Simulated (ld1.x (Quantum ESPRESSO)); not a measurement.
**Pseudopotential generation for europium: PAW, PBEsol**

Aim: build the potential from the settings below, then test how well it stands in for the atom: other configurations, scattering, ghost states and the plane-wave cutoff that it needs.

Program: ld1.x (Quantum ESPRESSO) 7.5. Reference atom: PBEsol, scalar-relativistic, spherical and spin-unpolarised. All values are calculated.

## (1) The design

The settings as typed:

| Property | Result |
| --- | --- |
| element | europium (Eu, Z = 63) |
| type | PAW |
| frozen core | [Kr] 4d10 |
| valence charge | 17 |
| reference configuration | 4f7 5s2 5p6 5d0 6s2 6p0 |
| partial waves | 5s (bound): rcut 1.85, rcutus 2.15 bohr; 6s (bound): rcut 1.85, rcutus 2.15 bohr; 5p (bound): rcut 2.40, rcutus 2.65 bohr; 6p (bound, empty): rcut 2.40, rcutus 2.65 bohr; 5d (bound, empty): rcut 3.60, rcutus 4.25 bohr; 5d channel at 1.65 Ry: rcut 3.60, rcutus 4.25 bohr; 4f (bound): rcut 0.60, rcutus 0.70 bohr; 4f channel at 0.45 Ry: rcut 0.60, rcutus 0.70 bohr |
| local potential | all-electron potential smoothed inside 3.20 bohr (lloc = -1) |
| core correction | a·sin(br)/r model core, default radius (core density twice the valence density) |
| augmentation charge | BESSEL, radius 0.60 bohr |

An earlier all-electron run gives the scale for the radii.

All-electron outer shells of the reference configuration (PBEsol, scalar-relativistic, ld1.x):

| shell | level (eV) | outermost node (bohr) | outermost maximum (bohr) |
| --- | --- | --- | --- |
| 4p | -258.03 | 0.30 | 0.55 |
| 4d | -134.71 | 0.27 | 0.57 |
| 5s | -44.70 | 0.67 | 1.23 |
| 5p | -23.79 | 0.72 | 1.41 |
| 6s | -3.64 | 1.67 | 3.60 |
| 4f | -2.76 | – | 0.60 |
| 5d | -1.57 | 0.82 | 2.16 |
| 6p | -1.18 | 2.02 | 4.86 |

## (2) Generation

Contents of Eu.in:

```
 &input
   title='Eu', zed=63., rel=1, dft='PBESOL', iswitch=3,
   config='[Xe] 4f7 5d0 6s2 6p0',
   nld=4, rlderiv=4.60, eminld=-5.0, emaxld=5.0, deld=0.02
 /
 &inputp
   pseudotype=3, lpaw=.true., tm=.true., lloc=-1, rcloc=3.20,
   nlcc=.true.,
   which_augfun='BESSEL', rmatch_augfun=0.60,
   file_pseudopw='Eu.UPF', file_wfcaegen='ae.wfc', file_wfcncgen='nc.wfc', file_beta='beta', file_chi='chi', file_wfcusgen='us.wfc'
 /
8
5S  1  0   2.00   0.00  1.85  2.15  0.0
6S  2  0   2.00   0.00  1.85  2.15  0.0
5P  2  1   6.00   0.00  2.40  2.65  0.0
6P  3  1   0.00   0.00  2.40  2.65  0.0
5D  3  2   0.00   0.00  3.60  4.25  0.0
5D  3  2   0.00   1.65  3.60  4.25  0.0
4F  4  3   7.00   0.00  0.60  0.70  0.0
4F  4  3   0.00   0.45  0.60  0.70  0.0
 &test
   configts(1)='4f7 5s2 5p6 5d0 6s2 6p0'
 /
```

Run with:

```console
$ ld1.x < Eu.in > Eu.out
```

The output, Eu.out (without the banner and most projector matrices):

```text
     Program LD1 v.7.5
     --------------------------- All-electron run ----------------------------

     Eu
     scalar relativistic calculation

     atomic number is 63.00
     dft =PBESOL   lsd =0 sic =0 latt =0  beta=0.20 tr2=1.0E-14
     Exchange-correlation= PBESOL
                           (   1   4  10   8   0   0   0)
     mesh =1261 r(mesh) = 100.16965 a.u. xmin = -7.00 dx = 0.01250
     1 Ry =  13.60569312 eV, c = 137.03599908

     n l     nl                  e(Ry)          e(Ha)          e(eV)
     1 0     1S 1( 2.00)     -3553.7309     -1776.8654    -48350.9715
     2 0     2S 1( 2.00)      -583.5895      -291.7948     -7940.1398
     2 1     2P 1( 6.00)      -520.0039      -260.0019     -7075.0130
     3 0     3S 1( 2.00)      -128.4046       -64.2023     -1747.0340
     3 1     3P 1( 6.00)      -108.6199       -54.3100     -1477.8492
     4 0     4S 1( 2.00)       -25.4729       -12.7365      -346.5767
     4 1     4P 1( 6.00)       -18.9645        -9.4823      -258.0254
     3 2     3D 1(10.00)       -82.1628       -41.0814     -1117.8816
     5 0     5S 1( 2.00)        -3.2852        -1.6426       -44.6975
     5 1     5P 1( 6.00)        -1.7487        -0.8743       -23.7917
     4 2     4D 1(10.00)        -9.9012        -4.9506      -134.7128
     4 3     4F 1( 7.00)        -0.2026        -0.1013        -2.7562
     5 2     5D 1( 0.00)        -0.1157        -0.0579        -1.5748
     6 0     6S 1( 2.00)        -0.2676        -0.1338        -3.6408
     6 1     6P 1( 0.00)        -0.0867        -0.0433        -1.1793

     final scf error:  7.2E-15 reached in  32 iterations

     Etot =  -21680.610364 Ry,  -10840.305182 Ha, -294979.731335 eV

     Ekin =   23227.303023 Ry,   11613.651512 Ha,  316023.557008 eV
     Encl =  -52855.098254 Ry,  -26427.549127 Ha, -719130.246825 eV
     Eh   =    8423.628362 Ry,    4211.814181 Ha,  114609.302478 eV
     Exc  =    -476.443496 Ry,    -238.221748 Ha,   -6482.343996 eV

     normalization and overlap integrals

     s(1S/1S) =  1.000000  <r> =   0.0223  <r2> =    0.0007  r(max) =   0.0142
     s(2S/2S) =  1.000000  <r> =   0.0951  <r2> =    0.0107  r(max) =   0.0806
     s(2P/2P) =  1.000000  <r> =   0.0839  <r2> =    0.0086  r(max) =   0.0652
     s(3S/3S) =  1.000000  <r> =   0.2497  <r2> =    0.0712  r(max) =   0.2304
     s(3P/3P) =  1.000000  <r> =   0.2481  <r2> =    0.0713  r(max) =   0.2247
     s(4S/4S) =  1.000000  <r> =   0.5662  <r2> =    0.3618  r(max) =   0.5256
     s(4P/4P) =  1.000000  <r> =   0.5996  <r2> =    0.4089  r(max) =   0.5526
     s(3D/3D) =  1.000000  <r> =   0.2260  <r2> =    0.0600  r(max) =   0.1839
     s(5S/5S) =  1.000000  <r> =   1.3804  <r2> =    2.1459  r(max) =   1.2298
     s(5P/5P) =  1.000000  <r> =   1.6302  <r2> =    3.0283  r(max) =   1.4111
     s(4D/4D) =  1.000000  <r> =   0.6543  <r2> =    0.4971  r(max) =   0.5737
     s(4F/4F) =  1.000001  <r> =   0.9775  <r2> =    1.3478  r(max) =   0.5956
     s(5D/5D) =  1.000000  <r> =   3.3501  <r2> =   14.2201  r(max) =   2.1584
     s(6S/6S) =  1.000000  <r> =   4.2464  <r2> =   20.4952  r(max) =   3.6034
     s(6P/6P) =  1.000000  <r> =   5.9634  <r2> =   41.0214  r(max) =   4.8640

     ------------------------ End of All-electron run ------------------------

     --------------------- Generating PAW atomic setup --------------------

      Generating local potential from pseudized AE potential:
      Matching radius rcloc =   3.2000

      Local pseudo, rcloc= 3.180 Estimated cut-off energy=     2.38 Ry

      Computing core charge for nlcc:

       r > 0.87 : true rho core
       r < 0.87 : rho core = a sin(br)/r    a=  34.85  b=   3.07

      Integrated core pseudo-charge :  13.01
      Wfc-us  5S rcutus= 2.132  Estimated cut-off energy=    12.00 Ry
      Wfc-us  6S rcutus= 2.132  Estimated cut-off energy=    23.89 Ry
      Wfc-us  5P rcutus= 2.669  Estimated cut-off energy=    12.04 Ry
      Wfc-us  6P rcutus= 2.669  Estimated cut-off energy=    22.36 Ry
      Wfc-us  5D rcutus= 4.292  Estimated cut-off energy=     6.27 Ry
      Wfc-us  5D rcutus= 4.292  Estimated cut-off energy=     7.39 Ry
      Wfc-us  4F rcutus= 0.692  Estimated cut-off energy=   320.47 Ry
      Wfc-us  4F rcutus= 0.692  Estimated cut-off energy=   322.21 Ry

     Required augmentation: BESSEL   radius:    0.600000
     Suggested rho cutoff for augmentation: 425.01 Ry

     Estimated PAW energy = -634.456206 Ryd

     The PAW screened D coefficients
    -0.60121     0.08062     0.00000     0.00000     0.00000     0.00000
     0.00000     0.00000
     0.08062    -0.04298     0.00000     0.00000     0.00000     0.00000
     0.00000     0.00000
     0.00000     0.00000    -1.44665    -0.23546     0.00000     0.00000
     0.00000     0.00000
     0.00000     0.00000    -0.23546    -0.26940     0.00000     0.00000
     0.00000     0.00000
     0.00000     0.00000     0.00000     0.00000    -0.15944     0.05709
     0.00000     0.00000
     0.00000     0.00000     0.00000     0.00000     0.05709     0.23051
     0.00000     0.00000
     0.00000     0.00000     0.00000     0.00000     0.00000     0.00000
   -22.79749   -17.74436
     0.00000     0.00000     0.00000     0.00000     0.00000     0.00000
   -17.74436   -14.04386

     The PAW descreened D coefficients (US)
    -5.05974    -1.87979     0.00000     0.00000     0.00000     0.00000
     0.00000     0.00000
    -1.87979    -0.87476     0.00000     0.00000     0.00000     0.00000
     0.00000     0.00000
     0.00000     0.00000     0.75688    -1.59300     0.00000     0.00000
     0.00000     0.00000
     0.00000     0.00000    -1.59300    -1.36506     0.00000     0.00000
     0.00000     0.00000
     0.00000     0.00000     0.00000     0.00000     4.70564     3.17194
     0.00000     0.00000
     0.00000     0.00000     0.00000     0.00000     3.17194     0.62280
     0.00000     0.00000
     0.00000     0.00000     0.00000     0.00000     0.00000     0.00000
   -21.84870   -16.99827
     0.00000     0.00000     0.00000     0.00000     0.00000     0.00000
   -16.99827   -13.45054

     ------------------- End of pseudopotential generation -------------------

     [... the all-electron block is printed once more ...]


     Computing logarithmic derivative in   4.59806
     Computing logarithmic derivative in   4.59806
     Computing the partial wave expansion
     R is outside the sphere for l=    0 j= 0.00
     R is outside the sphere for l=    0 j= 0.00
     R is outside the sphere for l=    1 j= 0.00
     R is outside the sphere for l=    1 j= 0.00
     R is outside the sphere for l=    2 j= 0.00
     R is outside the sphere for l=    2 j= 0.00
     R is outside the sphere for l=    3 j= 0.00
     R is outside the sphere for l=    3 j= 0.00

     ---------------------- Testing the pseudopotential ----------------------

     Eu
     scalar relativistic calculation

     atomic number is 63.00   valence charge is 17.00
     dft = SLA  PW   PSX  PSC   lsd =0 sic =0 latt =0  beta=0.20 tr2=1.0E-14
     mesh =1261 r(mesh) = 100.16965 xmin = -7.00 dx = 0.01250

     n l     nl             e AE (Ry)        e PS (Ry)    De AE-PS (Ry)
     4 3     4F   1( 7.00)       -0.20258       -0.20273        0.00016
     1 0     5S   1( 2.00)       -3.28520       -3.28526        0.00005
     2 1     5P   1( 6.00)       -1.74866       -1.74877        0.00011
     3 2     5D   1( 0.00)       -0.11575       -0.11584        0.00009
     2 0     6S   1( 2.00)       -0.26760       -0.26762        0.00002
     3 1     6P   1( 0.00)       -0.08668       -0.08669        0.00001

     eps = 3.0E-15  iter = 16

     Etot =  -21680.610364 Ry,  -10840.305182 Ha, -294979.731335 eV
     Etotps =  -634.456210 Ry,    -317.228105 Ha,   -8632.216491 eV

     Ekin =     370.217593 Ry,     185.108797 Ha,    5037.066965 eV
     Encl =    -705.555982 Ry,    -352.777991 Ha,   -9599.578178 eV
     Ehrt =     177.325387 Ry,      88.662693 Ha,    2412.634794 eV
     Ecxc =    -476.443208 Ry,    -238.221604 Ha,   -6482.340073 eV
     (Ecc =     -30.734537 Ry,     -15.367269 Ha,    -418.164683 eV)

     ---------------------- End of pseudopotential test ----------------------
```

Run time: 2.3 s. Hardware: 1 thread of Neoverse-N1, shared host. (Generation and the later configuration tests together.)

Partial waves on a coarse radial grid (AE all-electron, PS pseudo):

```csv
r (bohr),4f AE,4f PS
0.213,0.3877,0.1315
0.425,0.9230,0.8121
0.638,1.0202,1.0216
0.850,0.9131,0.9131
1.062,0.7652,0.7652
1.275,0.6280,0.6280
1.488,0.5130,0.5130
1.700,0.4201,0.4201
1.912,0.3455,0.3455
2.125,0.2855,0.2855
2.338,0.2375,0.2375
2.550,0.1991,0.1991
2.762,0.1681,0.1681
2.975,0.1429,0.1429
3.188,0.1223,0.1223
3.400,0.1054,0.1054
3.613,0.0913,0.0913
3.825,0.0795,0.0795
4.038,0.0695,0.0695
4.250,0.0609,0.0609
4.462,0.0536,0.0536
4.675,0.0472,0.0472
4.888,0.0416,0.0416
5.100,0.0368,0.0368
5.313,0.0325,0.0325
5.525,0.0288,0.0288
```

## (3) Configuration tests

Contents of Eu.test.in:

```
 &input
   title='Eu', zed=63., rel=1, dft='PBESOL', iswitch=2,
   config='[Xe] 4f7 5d0 6s2 6p0'
 /
 &test
   file_pseudo='Eu.UPF', nconf=8,
   configts(1)='4f7 5s2 5p6 5d0 6s2 6p0',
   configts(2)='4f7 5s2 5p6 5d0 6s1 6p0',
   configts(3)='4f7 5s2 5p6 5d0 6s0 6p0',
   configts(4)='4f6 5s2 5p6 5d0 6s0 6p0',
   configts(5)='4f5 5s2 5p6 5d0 6s0 6p0',
   configts(6)='4f6 5s2 5p6 5d1 6s2 6p0',
   configts(7)='4f7 5s2 5p6 5d0 6s1.5 6p0',
   configts(8)='4f6 5s2 5p6 5d1 6s1 6p0'
 /
```

Run with:

```console
$ ld1.x < Eu.test.in > Eu.test.out
```

Eu.test.out, the pseudopotential blocks:

```text
     ---------------------- Testing the pseudopotential ----------------------

     Eu
     scalar relativistic calculation

     atomic number is 63.00   valence charge is 17.00
     dft =SLA  PW   PSX  PSC   lsd =0 sic =0 latt =0  beta=0.20 tr2=1.0E-14
     mesh =1261 r(mesh) = 100.16965 xmin = -7.00 dx = 0.01250

     n l     nl             e AE (Ry)        e PS (Ry)    De AE-PS (Ry)
     4 3     4F   1( 7.00)       -0.20258       -0.20273        0.00016
     1 0     5S   1( 2.00)       -3.28520       -3.28526        0.00005
     2 1     5P   1( 6.00)       -1.74866       -1.74877        0.00011
     3 2     5D   1( 0.00)       -0.11575       -0.11584        0.00009
     2 0     6S   1( 2.00)       -0.26760       -0.26762        0.00002
     3 1     6P   1( 0.00)       -0.08668       -0.08669        0.00001

     eps = 2.9E-15  iter = 16

     Etot =  -21680.610364 Ry,  -10840.305182 Ha, -294979.731335 eV
     Etotps =  -634.456210 Ry,    -317.228105 Ha,   -8632.216491 eV

     Ekin =     370.217593 Ry,     185.108797 Ha,    5037.066965 eV
     Encl =    -705.555982 Ry,    -352.777991 Ha,   -9599.578178 eV
     Ehrt =     177.325387 Ry,      88.662693 Ha,    2412.634794 eV
     Ecxc =    -476.443208 Ry,    -238.221604 Ha,   -6482.340073 eV
     (Ecc =     -30.734537 Ry,     -15.367269 Ha,    -418.164683 eV)

     ---------------------- End of pseudopotential test ----------------------
```

7 tests gave no usable energy difference (4f7 5s2 5p6 5d0 6s1 6p0; 4f7 5s2 5p6 5d0 6s0 6p0; 4f6 5s2 5p6 5d0 6s0 6p0; 4f5 5s2 5p6 5d0 6s0 6p0; others); the test run stopped with "negative rho".

## (4) Logarithmic derivatives

Taken from the files of the generation run. The phase is arctan(r·u′/u) with u = r·R, unwrapped, with energies in Ry. A pole is an energy at which the radial function vanishes at the test radius. The pseudo phase is shifted by a multiple of π to meet the all-electron one at the reference energy. Levels narrower than the energy grid can be missing from the poles. The last column is the largest difference on the grid between −1 and +1 Ry.

| channel | radius (bohr) | reference (Ry) | poles AE | poles PS | window around the reference with phases within 0.05 rad (Ry) | largest difference near zero (rad) |
| --- | --- | --- | --- | --- | --- | --- |
| s | 4.60 | -0.27 | -3.29, 0.19, 2.87 | -3.29, 0.19, 2.85 | below 4.2 | 0.002 |
| p | 4.60 | -0.09 | -1.75, 0.75, 3.63 | -1.75, 0.75, 3.43 | below 1.8 | 0.001 |
| d | 4.60 | -0.12 | 0.04, 1.87 | 0.04, 1.87 | below 3.1 | 0.012 |
| f | 4.60 | -0.20 | -0.20, 1.43, 3.69 | -0.20, 1.43, 3.81 | below 2.2 | 0.000 |

Phases (rad) along the scan:

```csv
E (Ry),d AE,d PS,f AE,f PS
-5.00,1.473,1.473,1.476,1.476
-4.48,1.467,1.467,1.471,1.471
-3.96,1.460,1.460,1.465,1.465
-3.44,1.452,1.452,1.458,1.458
-2.92,1.442,1.442,1.449,1.449
-2.40,1.428,1.428,1.438,1.438
-1.88,1.409,1.409,1.423,1.423
-1.36,1.379,1.378,1.401,1.401
-0.84,1.318,1.318,1.366,1.366
-0.32,1.026,1.024,1.290,1.290
0.20,-1.749,-1.751,-2.024,-2.024
0.72,-2.767,-2.779,-3.808,-3.808
1.24,-4.505,-4.505,-4.637,-4.636
1.76,-4.690,-4.690,-4.821,-4.818
2.28,-4.788,-4.787,-5.331,-5.266
2.80,-4.940,-4.931,-7.612,-7.577
3.32,-6.537,-6.139,-7.798,-7.783
3.84,-7.670,-7.624,-7.873,-7.857
4.36,-7.789,-7.764,-7.947,-7.917
4.88,-7.843,-7.821,-8.137,-8.011
```

## (5) Cutoff and ghost test in a Bessel basis

A separate test, outside the generator: the pseudo-atom's Hamiltonian at the reference potential is diagonalised in spherical Bessel functions j_l(qr) that vanish at 20 bohr, with q² up to the cutoff.

All-electron valence levels (Ry): 5s -3.2852, 6s -0.2676, 5p -1.7487, 6p -0.0867, 5d -0.1158, 4f -0.2026. The lowest levels of each channel (Ry) by cutoff; the last column sums, over occupied levels, occupation times the distance from the level at 400 Ry. A positive value at high cutoff is not a bound level.

```csv
cutoff (Ry),s #1,s #2,p #1,p #2,d #1,f #1,Σ f·Δε (mRy)
8,-3.2671,-0.2530,-1.7393,-0.0711,-0.1157,0.0940,2188.5
25,-3.2852,-0.2676,-1.7486,-0.0865,-0.1158,0.0940,2067.3
50,-3.2852,-0.2676,-1.7487,-0.0866,-0.1158,0.0940,2066.9
100,-3.2852,-0.2676,-1.7487,-0.0866,-0.1158,0.0940,2066.8
180,-3.2852,-0.2676,-1.7487,-0.0866,-0.1158,0.0872,2018.9
400,-3.2852,-0.2676,-1.7487,-0.0866,-0.1158,-0.2013,0.0
```

The sum stays within 10 mRy only somewhere over 300 Ry and within 1 mRy only somewhere over 300 Ry. The sum leaves out empty levels, which can need more. Ghost test: no level below the all-electron spectrum of its channel (s, p, d, f tested).

## (6) What came out

| quantity | value |
| --- | --- |
| cutoffs for 10 and 1 mRy, occupied levels | over 300 Ry and over 300 Ry |
| bound ghosts | none found |
| configuration tests | no usable energy difference |
| largest phase difference near zero energy, channels read | 0.012 rad |
| lowest eigenvalue of the overlap (Bessel basis) | 0.098 (p) |

**Reading.** The test run broke off, so later configurations gave nothing; no test gave an energy difference. By its cutoff, over 300 Ry for the looser tolerance, it is very hard. The slowest occupied level is 4f: taken alone it needs over 300 Ry to come within 1 mRy, against 18 Ry for 6s. The Bessel-basis test finds no level below the valence levels. Near zero energy the phases of the channels with partial waves agree within 0.012 rad. All of this concerns the isolated atom, not yet a solid.
